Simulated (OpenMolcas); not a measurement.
# Ru⁴⁺ with 6 ligands (chloride): CASSCF and CASPT2 levels and susceptibility, part 2 of 3

Which state of Ru⁴⁺ lies lowest among these ligands, how large is the field, and what χT follows?

OpenMolcas 26.06; ANO-RCC-VDZP, DKH2, active space 4 electrons in 5 orbitals (4d), orbitals: per spin and parity. Surroundings: 6 ligands (chloride) in trigonal antiprism coordination (D3d) at 2.27 Å, a polar angle of 58.6° against the regular 54.74°. A charge of +0.333 e stands 3.2 Å behind each ligand. Ligand basis ANO-RCC-VDZP. The steps go on from the part before.

**7. CASPT2: IPEA 0.25, imaginary shift 0.1 (closed shells correlated: 4s 4p of the metal, with ligand shells; the Frozen line counts the rest)**

a.inp reads:

```
>>> COPY JOB001 $Project.JobIph
&CASPT2
Multistate=5 1 2 3 4 5
NoMult
Frozen=23 21
IPEA=0.25
Imaginary=0.1
MaxIter=60
WThr=0.0 0.3 0.05
PrWF=0.5
NoMix
>>> COPY JOB002 $Project.JobIph
&CASPT2
Multistate=45 1 2 3 4 5 6 7 8 9 10 11 12 13 14 15 16 17 18 19 20 21 22
23 24 25 26 27 28 29 30 31 32 33 34 35 36 37 38 39 40 41 42 43 44 45
NoMult
Frozen=23 21
IPEA=0.25
Imaginary=0.1
MaxIter=60
WThr=0.0 0.3 0.05
PrWF=0.5
NoMix
>>> COPY JOB003 $Project.JobIph
&CASPT2
Multistate=50 1 2 3 4 5 6 7 8 9 10 11 12 13 14 15 16 17 18 19 20 21 22
23 24 25 26 27 28 29 30 31 32 33 34 35 36 37 38 39 40 41 42 43 44 45 46
47 48 49 50
NoMult
Frozen=23 21
IPEA=0.25
Imaginary=0.1
MaxIter=60
WThr=0.0 0.3 0.05
PrWF=0.5
NoMix
```

Started as:

```sh
$ OMP_NUM_THREADS=1 MOLCAS_MEM=2457 MOLCAS_PROJECT=a pymolcas a.inp > a.log
```

Standard output:

```text
Orbital specifications:
      -----------------------

      Symmetry species                           1   2
                                                ag  au
      Frozen orbitals                           23  21
      Inactive orbitals                         13  15
      Active orbitals                            5   0
      Secondary orbitals                        34  40
      Deleted orbitals                           0   0
      Number of basis functions                 75  76
Type of calculation                        SS-CASPT2
      Fock operator                              state-specific
      IPEA shift                                 0.25
      Real shift                                 0.00
      Imaginary shift                            0.10
      The input orbitals will be transformed to quasi-canonical
Reference energy:       -7293.4152569804
      E2 (Non-variational):      -1.4371869715
      Shift correction:          -0.0031975061
      E2 (Variational):          -1.4403844775
      Total energy:           -7294.8556414580
      Residual norm:              0.0000004958
      Reference weight:           0.62549
      Contributions to the CASPT2 correlation energy
      Active & Virtual Only:         -0.0264773433
      One Inactive Excited:          -0.2492343657
      Two Inactive Excited:          -1.1614752624
Reference energy:       -7293.4152569131
      E2 (Non-variational):      -1.4374593194
      Shift correction:          -0.0032237293
      E2 (Variational):          -1.4406830487
      Total energy:           -7294.8559399618
      Residual norm:              0.0000005641
      Reference weight:           0.62517
      Contributions to the CASPT2 correlation energy
      Active & Virtual Only:         -0.0264939137
      One Inactive Excited:          -0.2493824837
      Two Inactive Excited:          -1.1615829220
::    CASPT2 Root  1     Total energy:  -7294.85564146
::    CASPT2 Root  2     Total energy:  -7294.85593996
::    CASPT2 Root  3     Total energy:  -7294.70039659
::    CASPT2 Root  4     Total energy:  -7294.70042354
::    CASPT2 Root  5     Total energy:  -7294.69625464
Orbital specifications:
      -----------------------

      Symmetry species                           1   2
                                                ag  au
      Frozen orbitals                           23  21
      Inactive orbitals                         13  15
      Active orbitals                            5   0
      Secondary orbitals                        34  40
      Deleted orbitals                           0   0
      Number of basis functions                 75  76
Type of calculation                        SS-CASPT2
      Fock operator                              state-specific
      IPEA shift                                 0.25
      Real shift                                 0.00
      Imaginary shift                            0.10
      The input orbitals will be transformed to quasi-canonical
Reference energy:       -7293.4611300604
      E2 (Non-variational):      -1.4705153524
      Shift correction:          -0.0031095300
      E2 (Variational):          -1.4736248823
      Total energy:           -7294.9347549427
      Residual norm:              0.0000002446
      Reference weight:           0.62389
      Contributions to the CASPT2 correlation energy
      Active & Virtual Only:         -0.0313906244
      One Inactive Excited:          -0.2526454313
      Two Inactive Excited:          -1.1864792967
Reference energy:       -7293.4611300568
      E2 (Non-variational):      -1.4704670435
      Shift correction:          -0.0031096778
      E2 (Variational):          -1.4735767213
      Total energy:           -7294.9347067782
      Residual norm:              0.0000002527
      Reference weight:           0.62391
      Contributions to the CASPT2 correlation energy
      Active & Virtual Only:         -0.0313294407
      One Inactive Excited:          -0.2526915462
      Two Inactive Excited:          -1.1864460565
::    CASPT2 Root  1     Total energy:  -7294.93475494
::    CASPT2 Root  2     Total energy:  -7294.93470678
::    CASPT2 Root  3     Total energy:  -7294.93361199
::    CASPT2 Root  4     Total energy:  -7294.82503132
::    CASPT2 Root  5     Total energy:  -7294.82462553
::    CASPT2 Root  6     Total energy:  -7294.81185126
::    CASPT2 Root  7     Total energy:  -7294.81219896
::    CASPT2 Root  8     Total energy:  -7294.81128296
::    CASPT2 Root  9     Total energy:  -7294.80768790
::    CASPT2 Root 10     Total energy:  -7294.80874684
::    CASPT2 Root 11     Total energy:  -7294.80871671
::    CASPT2 Root 12     Total energy:  -7294.80827223
::    CASPT2 Root 13     Total energy:  -7294.80409127
::    CASPT2 Root 14     Total energy:  -7294.80343739
::    CASPT2 Root 15     Total energy:  -7294.80344996
::    CASPT2 Root 16     Total energy:  -7294.76776640
::    CASPT2 Root 17     Total energy:  -7294.76764584
::    CASPT2 Root 18     Total energy:  -7294.76842629
::    CASPT2 Root 19     Total energy:  -7294.76572782
::    CASPT2 Root 20     Total energy:  -7294.76492849
::    CASPT2 Root 21     Total energy:  -7294.76435319
::    CASPT2 Root 22     Total energy:  -7294.68111398
::    CASPT2 Root 23     Total energy:  -7294.68117158
::    CASPT2 Root 24     Total energy:  -7294.68034005
::    CASPT2 Root 25     Total energy:  -7294.67638695
::    CASPT2 Root 26     Total energy:  -7294.67659987
::    CASPT2 Root 27     Total energy:  -7294.67655681
::    CASPT2 Root 28     Total energy:  -7294.67095697
::    CASPT2 Root 29     Total energy:  -7294.66972310
::    CASPT2 Root 30     Total energy:  -7294.67041540
Orbital specifications:
      -----------------------

      Symmetry species                           1   2
                                                ag  au
      Frozen orbitals                           23  21
      Inactive orbitals                         13  15
      Active orbitals                            5   0
      Secondary orbitals                        34  40
      Deleted orbitals                           0   0
      Number of basis functions                 75  76
Type of calculation                        SS-CASPT2
      Fock operator                              state-specific
      IPEA shift                                 0.25
      Real shift                                 0.00
      Imaginary shift                            0.10
      The input orbitals will be transformed to quasi-canonical
Reference energy:       -7293.4259156578
      E2 (Non-variational):      -1.4832218346
      Shift correction:          -0.0031925654
      E2 (Variational):          -1.4864144000
      Total energy:           -7294.9123300578
      Residual norm:              0.0000001764
      Reference weight:           0.61995
      Contributions to the CASPT2 correlation energy
      Active & Virtual Only:         -0.0308774856
      One Inactive Excited:          -0.2574687284
      Two Inactive Excited:          -1.1948756206
Reference energy:       -7293.4244245757
      E2 (Non-variational):      -1.4835217231
      Shift correction:          -0.0032046229
      E2 (Variational):          -1.4867263460
      Total energy:           -7294.9111509216
      Residual norm:              0.0000002580
      Reference weight:           0.62000
      Contributions to the CASPT2 correlation energy
      Active & Virtual Only:         -0.0313824012
      One Inactive Excited:          -0.2569348204
      Two Inactive Excited:          -1.1952045014
::    CASPT2 Root  1     Total energy:  -7294.91233006
::    CASPT2 Root  2     Total energy:  -7294.91115092
::    CASPT2 Root  3     Total energy:  -7294.91275157
::    CASPT2 Root  4     Total energy:  -7294.90796233
::    CASPT2 Root  5     Total energy:  -7294.90571334
::    CASPT2 Root  6     Total energy:  -7294.87791442
::    CASPT2 Root  7     Total energy:  -7294.80250627
::    CASPT2 Root  8     Total energy:  -7294.80245314
::    CASPT2 Root  9     Total energy:  -7294.80273068
::    CASPT2 Root 10     Total energy:  -7294.80014129
::    CASPT2 Root 11     Total energy:  -7294.79550619
::    CASPT2 Root 12     Total energy:  -7294.79550580
::    CASPT2 Root 13     Total energy:  -7294.79562333
::    CASPT2 Root 14     Total energy:  -7294.79345407
::    CASPT2 Root 15     Total energy:  -7294.79322044
::    CASPT2 Root 16     Total energy:  -7294.77474058
::    CASPT2 Root 17     Total energy:  -7294.75757073
::    CASPT2 Root 18     Total energy:  -7294.75719984
::    CASPT2 Root 19     Total energy:  -7294.75598400
::    CASPT2 Root 20     Total energy:  -7294.75150614
::    CASPT2 Root 21     Total energy:  -7294.74913174
::    CASPT2 Root 22     Total energy:  -7294.74882828
::    CASPT2 Root 23     Total energy:  -7294.67155624
::    CASPT2 Root 24     Total energy:  -7294.67086014
::    CASPT2 Root 25     Total energy:  -7294.67076134
::    CASPT2 Root 26     Total energy:  -7294.66965297
::    CASPT2 Root 27     Total energy:  -7294.66710421
::    CASPT2 Root 28     Total energy:  -7294.66552817
::    CASPT2 Root 29     Total energy:  -7294.65257248
::    CASPT2 Root 30     Total energy:  -7294.65262437
```

This run took 5.8 min in all on 1 thread of Arm Neoverse V1, shared host.

SS-CASPT2: lowest energy less the reference's lowest, -1.4736 hartree; reference weights 0.589 to 0.629.

States without spin-orbit coupling:

```csv
state,degeneracy,E (cm-1)
3E,2,0
triplet,1,246
singlet,1,4916
1E,2,5000
1E,2,6122
singlet,1,12470
5E,2,17325
3E,2,24121
3E,2,26931
triplet,1,27094
3E,2,27654
triplet,1,27754
triplet,1,27883
triplet,1,28672
3E,2,28814
singlet,1,28971
1E,2,29026
singlet,1,29539
singlet,1,30531
1E,2,30556
1E,2,31032
singlet,1,35114
triplet,1,36500
3E,2,36658
```

With spin-orbit coupling:

| E (cm-1) | Degeneracy | 2S+1 | g |
| --- | --- | --- | --- |
| 0 | 1 | 3 |  |
| 730 | 1 | 3 |  |
| 730 | 2 | 3 | 0.00 0.00 0.59 |
| 1480 | 2 | 3 | 0.00 0.00 2.20 |
| 1740 | 2 | 3 | 0.00 0.00 1.67 |
| 1790 | 1 | 3 |  |
| 6220 | 1 | 1 |  |
| 6310 | 2 | 1 | 0.00 0.00 0.22 |
| 7390 | 2 | 1 | 0.00 0.00 1.48 |
| 13840 | 1 | 1 |  |
| 18430 | 1 | 5 |  |
| 18430 | 1 | 5 |  |
| 18490 | 2 | 5 | 0.00 0.00 3.67 |
| 18540 | 2 | 5 | 0.00 0.00 0.08 |
| 18560 | 1 | 5 |  |
| 18590 | 1 | 5 |  |
| 18600 | 2 | 5 | 0.00 0.00 7.93 |
| 25160 | 1 | 3 |  |
| 25250 | 2 | 3 | 0.00 0.00 1.71 |
| 25280 | 1 | 3 |  |
| 25340 | 2 | 3 | 0.00 0.00 2.15 |
| 27510 | 1 | 3 |  |
| 27710 | 2 | 3 | 0.00 0.00 2.12 |
| 27740 | 1 | 3 |  |

Powder χT (cm³ K/mol): 0.01 at 2 K, 0.02 at 5 K, 0.04 at 10 K, 0.08 at 20 K, 0.19 at 50 K, 0.38 at 100 K, 0.57 at 150 K, 0.76 at 200 K, 0.92 at 250 K, 1.06 at 300 K.

[end of part 2 of 3]
